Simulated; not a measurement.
# FeNi: one candidate structure, part 2 of 2

Where does FeNi go from the start given, litharge type (P4/nmm, No. 129)?

DFT PBE, scalar-relativistic, plane waves, PAW. The steps go on from the part before.

## 4. Rough relaxation on the coarse mesh

Input file input.yaml:

```yaml
crystal:
  lattice:
    - [2.524808209, 0.0, 0.0]
    - [0.0, 2.524808209, 0.0]
    - [0.0, 0.0, 3.5694893915]
  atoms:
    - { symbol: Fe, position: [0.5, 0.5, 0.5], spin: 3.01 }
    - { symbol: Ni, position: [0.0, 0.0, 0.0], spin: 0.81 }
basis:
  ecutwfc: 420
kpoints:
  mp_grid: { grid: [6, 6, 6] }
hamiltonian:
  xc: pbe
scf:
  occupations: { method: gaussian, width: 0.1 }
  lower_state_search: "off"
output:
  forces: true
  stress: true
  eigenvalues: true
  populations: true
magnetization:
  spin_polarized: true
relax:
  adjacent_minimum: "off"
  f_tol: 0.04
  max_steps: 70
  cell: { stress_tol: 0.4 }
```

Started as:

```bash
$ dft run input.yaml --threads 1 --pin off --max-ram 2560MiB --backend cpu --events-out ev --progress --plain --runs-dir out
```

What it wrote, shortened:

```text
Warning: RAYON_NUM_THREADS=1 ignored (pool sized by the plan → 1); use --threads N
[...]
Pseudopotentials: kind: paw
Pseudopotential: Fe, paw, valence charge 16, recommended cutoff 420 eV (normal), Fe.paw
Pseudopotential: Ni, paw, valence charge 18, recommended cutoff 420 eV (normal), Ni.paw
Functional definition: PBE
[...]
Crystal: 2 atoms, lattice volume = 22.754 Å³
Basis set: ecut = 420 eV, 451 PW (Γ), exchange–correlation on 36×36×48 points (8 copies of the dense FFT grid, shifted against one another)
Bands: 23, of which v1, the nominal top of the filled ones, is band 17 counted from 1 (16 counted from 0)
Symmetry: 16 space group operations
Space group: P4/mmm (ITA 123), of the structure as read, at distance tolerance 2.8e-5 Å
Magnetic group: BNS 123.339 (UNI 999), of the structure as read, at distance tolerance 2.8e-5 Å
k-points: 40 of 216
[...]
Starting moments: Σ|m| = 3.82 μB on 2 of 2 sites
[...]
  atom   2  Ni     0.00000000     0.00000000     0.00000000
[...]
--- Stress (GPa, compression-positive) ---
       -0.075764       0.000000       0.000000
        0.000000      -0.075764       0.000000
        0.000000       0.000000       0.003040
  P = ⅓ Tr σ = -0.0495 GPa (-0.495 kbar)
--- Band table (eV; the first three rows and the last of 80) ---
[... band rows left out ...]
[...]
--- Relaxed structure (3 steps of the walk, 3 accepted, 1 SCFs on fresh bases) ---
  F+E_penalty+E_count = -10320.34521765 eV   max|allowed force component| = 3.155e-30 eV/Å   (the final SCF, on the basis selected at the relaxed cell)
  cell:  # Å, volume = 22.7021 Å³
    - [2.5147771343895022, 4.28997334358639e-35, 0.0]
    - [4.28997334358639e-35, 2.5147771343895022, 0.0]
    - [0.0, 0.0, 3.5897804244978557]
  atoms:
    - { symbol: Fe, position: [0.5, 0.5, 0.5] }
    - { symbol: Ni, position: [0.0, -1.1918788632649981e-36, 0.0] }
--- Löwdin populations: 2 sites ---
  site symbol       q [e]    m [muB]
     0     Fe     15.7658     2.7479
     1     Ni     17.7730     0.7029
  spilling = 0.013565 (of n_electrons = 34.000000)
```

It took 24 s on 1 thread of Intel Xeon Platinum 8259CL at 2.50GHz (Skylake/Cascade Lake), shared host; peak memory 0.38 GiB.

Step by step:

| step | energy from step 1 (eV/cell) | largest force component (eV/Å) | pressure (GPa) | volume (Å³) |
| --- | --- | --- | --- | --- |
| 1 | 0.0000 | 0.0000 | -0.32 | 22.75 |
| 2 | -0.0005 | 0.0000 | -0.18 | 22.73 |
| 3 | -0.0008 | 0.0000 | -0.05 | 22.70 |
| 4 | -0.0008 | 0.0000 | -0.05 | 22.70 |

Step 1 is the start. Step 4 repeats the geometry before it on a plane-wave basis chosen anew for that cell, so its energy need not be comparable with the rows above.

|  | before | after | change |
| --- | --- | --- | --- |
| a (Å) | 2.525 | 2.515 | -0.4 % |
| b (Å) | 2.525 | 2.515 | -0.4 % |
| c (Å) | 3.569 | 3.590 | +0.6 % |
| volume (Å³/atom) | 11.38 | 11.35 | -0.2 % |
| shortest distance (Å) | 2.524 | 2.515 | -0.4 % |
| space group (0.01 Å) | P4/mmm | P4/mmm | same |

The run keeps the 16 symmetry operations of the start, so it could not have lowered the symmetry.

Site by site:

```tsv
atom	moment in the atom's sphere (μB)	Löwdin electrons
Fe1	2.70	15.77
Ni2	0.72	17.77
```

The Löwdin counts miss 0.46 of the 34 electrons, which the atomic orbitals do not span, so they are no charges.

## 5. Full relaxation

Input file input.yaml:

```yaml
crystal:
  lattice:
    - [2.5147771344, 0.0, 0.0]
    - [0.0, 2.5147771344, 0.0]
    - [0.0, 0.0, 3.5897804245]
  atoms:
    - { symbol: Fe, position: [0.5, 0.5, 0.5], spin: 2.97 }
    - { symbol: Ni, position: [0.0, 0.0, 0.0], spin: 0.8 }
basis:
  ecutwfc: 420
kpoints:
  mp_grid: { grid: [22, 22, 16] }
hamiltonian:
  xc: pbe
scf:
  occupations: { method: gaussian, width: 0.1 }
output:
  forces: true
  stress: true
  eigenvalues: true
  populations: true
magnetization:
  spin_polarized: true
relax:
  adjacent_minimum: "off"
  f_tol: 0.01
  max_steps: 80
  cell: { stress_tol: 0.05 }
```

Started as:

```bash
$ dft run input.yaml --threads 1 --pin off --max-ram 2560MiB --backend cpu --events-out ev --progress --plain --runs-dir out
```

What it wrote, shortened:

```text
Warning: RAYON_NUM_THREADS=1 ignored (pool sized by the plan → 1); use --threads N
[...]
[... 4 set-up lines as earlier in the session ...]
[...]
Crystal: 2 atoms, lattice volume = 22.702 Å³
Basis set: ecut = 420 eV, 451 PW (Γ), exchange–correlation on 36×36×48 points (8 copies of the dense FFT grid, shifted against one another)
Bands: 23, of which v1, the nominal top of the filled ones, is band 17 counted from 1 (16 counted from 0)
[... 2 set-up lines as earlier in the session ...]
Magnetic group: BNS 123.339 (UNI 999), of the structure as read, at distance tolerance 2.8e-5 Å
k-points: 702 of 7744
[...]
Starting moments: Σ|m| = 3.77 μB on 2 of 2 sites
[...]
        0.016532       0.000000       0.000000
        0.000000       0.016532      -0.000000
        0.000000      -0.000000       0.004405
  P = ⅓ Tr σ = 0.0125 GPa (0.125 kbar)
--- Band table (eV; the first three rows and the last of 1404) ---
[... band rows left out ...]
[...]
--- Relaxed structure (4 steps of the walk, 4 accepted, 1 SCFs on fresh bases) ---
  F+E_penalty+E_count = -10320.34392983 eV   max|allowed force component| = 4.709e-30 eV/Å   (the final SCF, on the basis selected at the relaxed cell)
  cell:  # Å, volume = 22.6417 Å³
    - [2.515861350035345, 8.552393916814208e-35, 1.4432164734623976e-34]
    - [8.552393916814208e-35, 2.515861350035345, -1.4539069658584152e-33]
    - [2.060154824012797e-34, -2.0754152301165955e-33, 3.577136892127549]
  atoms:
    - { symbol: Fe, position: [0.5, 0.5, 0.5] }
    - { symbol: Ni, position: [-1.4583965809123578e-35, 4.408845048450436e-35, 6.624430440044837e-36] }
--- Löwdin populations: 2 sites ---
  site symbol       q [e]    m [muB]
     0     Fe     15.7718     2.7164
     1     Ni     17.7741     0.6731
  spilling = 0.013356 (of n_electrons = 34.000000)
```

It took 7.2 min on 1 thread of Intel Xeon Platinum 8259CL at 2.50GHz (Skylake/Cascade Lake), shared host; peak memory 0.91 GiB.

Step by step:

| step | E - E(step 1) (eV/cell) | largest force component (eV/Å) | pressure (GPa) | volume (Å³) |
| --- | --- | --- | --- | --- |
| 1 | 0.0000 | 0.0000 | -0.50 | 22.70 |
| 2 | -0.0002 | 0.0000 | -0.21 | 22.67 |
| 3 | -0.0002 | 0.0000 | 0.04 | 22.64 |
| 4 | -0.0002 | 0.0000 | 0.01 | 22.64 |
| 5 | -0.0002 | 0.0000 | 0.01 | 22.64 |

Step 1 is the start. Step 5 repeats the geometry before it on a plane-wave basis chosen anew for that cell, so its energy need not be comparable with the rows above.

|  | before | after | change |
| --- | --- | --- | --- |
| a (Å) | 2.515 | 2.516 | 0.0 % |
| b (Å) | 2.515 | 2.516 | 0.0 % |
| c (Å) | 3.590 | 3.577 | -0.4 % |
| volume (Å³/atom) | 11.35 | 11.32 | -0.3 % |
| shortest distance (Å) | 2.515 | 2.516 | 0.0 % |
| space group (0.01 Å) | P4/mmm | P4/mmm | same |

Forces and stress were held to the start's 16 operations: a distortion of lower symmetry was not tested.

Site by site:

```tsv
atom	moment in the atom's sphere (μB)	Löwdin electrons
Fe1	2.67	15.77
Ni2	0.69	17.77
```

The Löwdin counts miss 0.45 of the 34 electrons, which the atomic orbitals do not span, so they are no charges.

## 6. Results

What follows sums up all 2 parts. Changes of volume or cell count from the first structure of part 1.

Formation energies count from the elements, computed with the same settings in runs not shown here.

```
                          quantity                                                                      value
                              cell  a = 2.516 Å, b = 2.516 Å, c = 3.577 Å, α = 90.00°, β = 90.00°, γ = 90.00°
                       space group                                                           P4/mmm (No. 123)
                            volume                                                              11.32 Å³/atom
                   gap on the mesh                                                               none (metal)
formation energy from the elements                                                             -0.067 eV/atom
                    largest moment                                                                    2.67 μB
```

In words: The structure ended in another space group than at the start: P4/nmm to P4/mmm. With -0.07 eV/atom it lies under the elements, which doesn't yet make it stable against other compounds of them.
